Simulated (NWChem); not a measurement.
```csv
,SMILES,formula,geometry optimised at
A,c1sc2ccsc2c1,C6H4S2,B3LYP/6-31G* (spherical d)
B,S[SiH],"SiH2S, singlet",PBE-D3(BJ)/def2-SVP
C,OCCO,C2H6O2,PBE0/def2-SVP
D,[NH]=[Mo]([F])(=[S])[Cl],MoNHSClF,PBE0/def2-SVP
```

### Question
Rank by dipole moment, lowest first, as NWChem gives it at revPBE/def2-SVP; def2 core potentials past Kr. Flexible species stand in one conformer each, which need not be the lowest.

### Answer
A (0.00 D), B (0.78 D), D (1.94 D), C (2.44 D)
